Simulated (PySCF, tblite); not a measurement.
**C5H9B2O radical: geometry, infrared bands and EPR parameters**

Aim: predict the infrared bands and EPR parameters of C5H9B2O radical (`[BH]OBC(C)(C)C#C`).

Computed with tblite 0.8.0 and PySCF 2.14.0, with density-fitted response routines of our own, on a single molecule in the gas phase. Atoms count from 0, in the outputs and in this text.

## Step 1: The starting structure

17 atoms, charge 0, multiplicity 2; geometry from: force field or distance geometry start.

Bonds of the start (Å): B0–O1 1.48, O1–B2 1.44, B2–C3 1.58, C3–C4 1.51, C3–C5 1.53, C3–C6 1.47, C6–C7 1.22, B0–H8 1.19, B2–H9 1.18, C4–H10 1.11, C4–H11 1.11, C4–H12 1.11, C5–H13 1.11, C5–H14 1.12, C5–H15 1.12, C7–H16 1.07.

## Step 2: Optimising the geometry with GFN2-xTB

Job settings and geometry (Å):

```
{"job": {"kind": "relax", "xc": "GFN2-xTB", "basis": "xTB"}, "charge": 0, "multiplicity": 2}
B      3.241900    -0.914500    -0.767500
O      2.093000    -0.634400     0.128000
B      1.127000     0.231700    -0.489700
C     -0.396200     0.179300    -0.073500
C     -1.302700    -0.215800    -1.214400
C     -0.859200     1.493300     0.551700
C     -0.581500    -0.856900     0.954300
C     -0.729300    -1.697700     1.827300
H      4.329400    -0.706800    -0.320500
H      1.518300     1.250200    -0.936500
H     -1.101200     0.378900    -2.133400
H     -2.355900    -0.117900    -0.878500
H     -1.173000    -1.303500    -1.418100
H     -1.735300     1.869200    -0.008100
H     -0.025200     2.234600     0.582000
H     -1.204900     1.263400     1.593400
H     -0.852300    -2.441000     2.593500
```

Launch:

```bash
OMP_NUM_THREADS=1 python probes_run.py task.json out
```

The driver reads the jobs from task.json and runs them one after another.

**Question.** This job is followed by: GFN2-xTB harmonic vibrations, gas phase; UKS B3LYP, pcH-1 on B C H O, non-relativistic, mean-field spin-orbit, GIAO. What will the session give for the following? strongest single infrared mode (GFN2-xTB); zero-point energy (GFN2-xTB); g(iso) (B3LYP); ⟨S²⟩; largest a(iso) (averaged by class); potential on the surface of density 0.002 e/bohr³, 1st and 99th percentile.

**Answer**, as computed:

| quantity | value |
| --- | --- |
| strongest single infrared mode (GFN2-xTB) | 2655 cm⁻¹, 169 km/mol |
| zero-point energy (GFN2-xTB) | 80.5 kcal/mol |
| g(iso) (B3LYP) | 2.00161 |
| ⟨S²⟩ | 0.753 (exact 0.75) |
| largest a(iso) (averaged by class) | 11B on B0, 361.2 MHz |
| potential on the surface of density 0.002 e/bohr³, 1st and 99th percentile | -0.82 V and 1.22 V |

Over 116 steps the energy fell by 2.087 eV; of the close pairs, B0–O1 changed most, 1.483 to 1.255 Å. All 45 modes are real, so the xTB geometry is a minimum. The strongest single mode, at 2655 cm⁻¹, moves mainly H8. Unscaled tight-binding wavenumbers are off by several per cent, some by more. Its intensities can rank the bands wrongly. B0 carries the largest spin population, 0.86 e. The isotropic g lies 0.7 ppt below the free-electron value. These values are for one conformer; the search (at its own cheap level) found 2 more, at 0.09, 0.38 kcal/mol, and measured spectra average over such forms.

Wall time with 17 atoms in the input: PySCF, 75 s, on one thread of Arm Neoverse V1. Time covers all that its run computed. The hosts were shared with other jobs.
